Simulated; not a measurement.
# Ga64As63N defect cell: levels of theory

Aim: for Ga64As63N defect cell, compare levels of theory; the runs are relaxing the atoms and single point.

Method: DFT PBEsol, scalar-relativistic, plane waves, PAW, and further levels as typed in the inputs.

1 further run of the same task is left out (for a known fault of the program).

## 1. Starting point

The structure is cubic, space group F-43m (No. 216). The conventional cell has a = 22.613 Å, b = 22.613 Å, c = 22.613 Å, α = 90.00°, β = 90.00°, γ = 90.00°. Ga (site symmetry 3m) has 1 N at 2.45 Å and 3 As at 2.45 Å in its first shell of neighbours. Ga (site symmetry m) is surrounded by 4 As at 2.45 Å. Ga (site symmetry 3m) is surrounded by 4 As at 2.45 Å. Only part of the 18 independent sites is listed.

Structure file:

```cif
data_structure
_symmetry_space_group_name_H-M 'P 1'
_symmetry_Int_Tables_number 1
_cell_length_a 15.9899
_cell_length_b 15.9899
_cell_length_c 15.9899
_cell_angle_alpha 60.000
_cell_angle_beta 60.000
_cell_angle_gamma 60.000
_cell_volume 2890.85
loop_
_atom_site_label
_atom_site_type_symbol
_atom_site_fract_x
_atom_site_fract_y
_atom_site_fract_z
_atom_site_occupancy
Ga1 Ga 0.00000 0.00000 0.00000 1
Ga2 Ga 0.00000 0.00000 0.25000 1
Ga3 Ga 0.00000 0.00000 0.50000 1
Ga4 Ga 0.00000 0.00000 0.75000 1
Ga5 Ga 0.00000 0.25000 0.00000 1
Ga6 Ga 0.00000 0.25000 0.25000 1
Ga7 Ga 0.00000 0.25000 0.50000 1
Ga8 Ga 0.00000 0.25000 0.75000 1
Ga9 Ga 0.00000 0.50000 0.00000 1
Ga10 Ga 0.00000 0.50000 0.25000 1
Ga11 Ga 0.00000 0.50000 0.50000 1
Ga12 Ga 0.00000 0.50000 0.75000 1
Ga13 Ga 0.00000 0.75000 0.00000 1
Ga14 Ga 0.00000 0.75000 0.25000 1
Ga15 Ga 0.00000 0.75000 0.50000 1
Ga16 Ga 0.00000 0.75000 0.75000 1
Ga17 Ga 0.25000 0.00000 0.00000 1
Ga18 Ga 0.25000 0.00000 0.25000 1
Ga19 Ga 0.25000 0.00000 0.50000 1
Ga20 Ga 0.25000 0.00000 0.75000 1
Ga21 Ga 0.25000 0.25000 0.00000 1
Ga22 Ga 0.25000 0.25000 0.25000 1
Ga23 Ga 0.25000 0.25000 0.50000 1
Ga24 Ga 0.25000 0.25000 0.75000 1
Ga25 Ga 0.25000 0.50000 0.00000 1
Ga26 Ga 0.25000 0.50000 0.25000 1
Ga27 Ga 0.25000 0.50000 0.50000 1
Ga28 Ga 0.25000 0.50000 0.75000 1
Ga29 Ga 0.25000 0.75000 0.00000 1
Ga30 Ga 0.25000 0.75000 0.25000 1
Ga31 Ga 0.25000 0.75000 0.50000 1
Ga32 Ga 0.25000 0.75000 0.75000 1
Ga33 Ga 0.50000 0.00000 0.00000 1
Ga34 Ga 0.50000 0.00000 0.25000 1
Ga35 Ga 0.50000 0.00000 0.50000 1
Ga36 Ga 0.50000 0.00000 0.75000 1
Ga37 Ga 0.50000 0.25000 0.00000 1
Ga38 Ga 0.50000 0.25000 0.25000 1
Ga39 Ga 0.50000 0.25000 0.50000 1
Ga40 Ga 0.50000 0.25000 0.75000 1
Ga41 Ga 0.50000 0.50000 0.00000 1
Ga42 Ga 0.50000 0.50000 0.25000 1
Ga43 Ga 0.50000 0.50000 0.50000 1
Ga44 Ga 0.50000 0.50000 0.75000 1
Ga45 Ga 0.50000 0.75000 0.00000 1
Ga46 Ga 0.50000 0.75000 0.25000 1
Ga47 Ga 0.50000 0.75000 0.50000 1
Ga48 Ga 0.50000 0.75000 0.75000 1
Ga49 Ga 0.75000 0.00000 0.00000 1
Ga50 Ga 0.75000 0.00000 0.25000 1
Ga51 Ga 0.75000 0.00000 0.50000 1
Ga52 Ga 0.75000 0.00000 0.75000 1
Ga53 Ga 0.75000 0.25000 0.00000 1
Ga54 Ga 0.75000 0.25000 0.25000 1
Ga55 Ga 0.75000 0.25000 0.50000 1
Ga56 Ga 0.75000 0.25000 0.75000 1
Ga57 Ga 0.75000 0.50000 0.00000 1
Ga58 Ga 0.75000 0.50000 0.25000 1
Ga59 Ga 0.75000 0.50000 0.50000 1
Ga60 Ga 0.75000 0.50000 0.75000 1
Ga61 Ga 0.75000 0.75000 0.00000 1
Ga62 Ga 0.75000 0.75000 0.25000 1
Ga63 Ga 0.75000 0.75000 0.50000 1
Ga64 Ga 0.75000 0.75000 0.75000 1
N1 N 0.06250 0.06250 0.06250 1
As1 As 0.06250 0.06250 0.31250 1
As2 As 0.06250 0.06250 0.56250 1
As3 As 0.06250 0.06250 0.81250 1
As4 As 0.06250 0.31250 0.06250 1
As5 As 0.06250 0.31250 0.31250 1
As6 As 0.06250 0.31250 0.56250 1
As7 As 0.06250 0.31250 0.81250 1
As8 As 0.06250 0.56250 0.06250 1
As9 As 0.06250 0.56250 0.31250 1
As10 As 0.06250 0.56250 0.56250 1
As11 As 0.06250 0.56250 0.81250 1
As12 As 0.06250 0.81250 0.06250 1
As13 As 0.06250 0.81250 0.31250 1
As14 As 0.06250 0.81250 0.56250 1
As15 As 0.06250 0.81250 0.81250 1
As16 As 0.31250 0.06250 0.06250 1
As17 As 0.31250 0.06250 0.31250 1
As18 As 0.31250 0.06250 0.56250 1
As19 As 0.31250 0.06250 0.81250 1
As20 As 0.31250 0.31250 0.06250 1
As21 As 0.31250 0.31250 0.31250 1
As22 As 0.31250 0.31250 0.56250 1
As23 As 0.31250 0.31250 0.81250 1
As24 As 0.31250 0.56250 0.06250 1
As25 As 0.31250 0.56250 0.31250 1
As26 As 0.31250 0.56250 0.56250 1
As27 As 0.31250 0.56250 0.81250 1
As28 As 0.31250 0.81250 0.06250 1
As29 As 0.31250 0.81250 0.31250 1
As30 As 0.31250 0.81250 0.56250 1
As31 As 0.31250 0.81250 0.81250 1
As32 As 0.56250 0.06250 0.06250 1
As33 As 0.56250 0.06250 0.31250 1
As34 As 0.56250 0.06250 0.56250 1
As35 As 0.56250 0.06250 0.81250 1
As36 As 0.56250 0.31250 0.06250 1
As37 As 0.56250 0.31250 0.31250 1
As38 As 0.56250 0.31250 0.56250 1
As39 As 0.56250 0.31250 0.81250 1
As40 As 0.56250 0.56250 0.06250 1
As41 As 0.56250 0.56250 0.31250 1
As42 As 0.56250 0.56250 0.56250 1
As43 As 0.56250 0.56250 0.81250 1
As44 As 0.56250 0.81250 0.06250 1
As45 As 0.56250 0.81250 0.31250 1
As46 As 0.56250 0.81250 0.56250 1
As47 As 0.56250 0.81250 0.81250 1
As48 As 0.81250 0.06250 0.06250 1
As49 As 0.81250 0.06250 0.31250 1
As50 As 0.81250 0.06250 0.56250 1
As51 As 0.81250 0.06250 0.81250 1
As52 As 0.81250 0.31250 0.06250 1
As53 As 0.81250 0.31250 0.31250 1
As54 As 0.81250 0.31250 0.56250 1
As55 As 0.81250 0.31250 0.81250 1
As56 As 0.81250 0.56250 0.06250 1
As57 As 0.81250 0.56250 0.31250 1
As58 As 0.81250 0.56250 0.56250 1
As59 As 0.81250 0.56250 0.81250 1
As60 As 0.81250 0.81250 0.06250 1
As61 As 0.81250 0.81250 0.31250 1
As62 As 0.81250 0.81250 0.56250 1
As63 As 0.81250 0.81250 0.81250 1
```

[end of part 1 of 3]

Run times: 4 timed runs behind this (inputs of 128 atoms) took 47 s to 70 min of wall time each, on 16 threads of Intel Xeon at 2.5 GHz (Skylake/Cascade Lake). For example: PBEsol single point, 47 s; PBEsol relaxation, 4.9 min. Launch command: `dft run input.yaml --threads 16 --pin off --max-ram 98304MiB --backend cpu --events-out ev --progress --plain --runs-dir out`. This isn't a like-for-like benchmark. The hosts were shared with other jobs. The program was a development build.
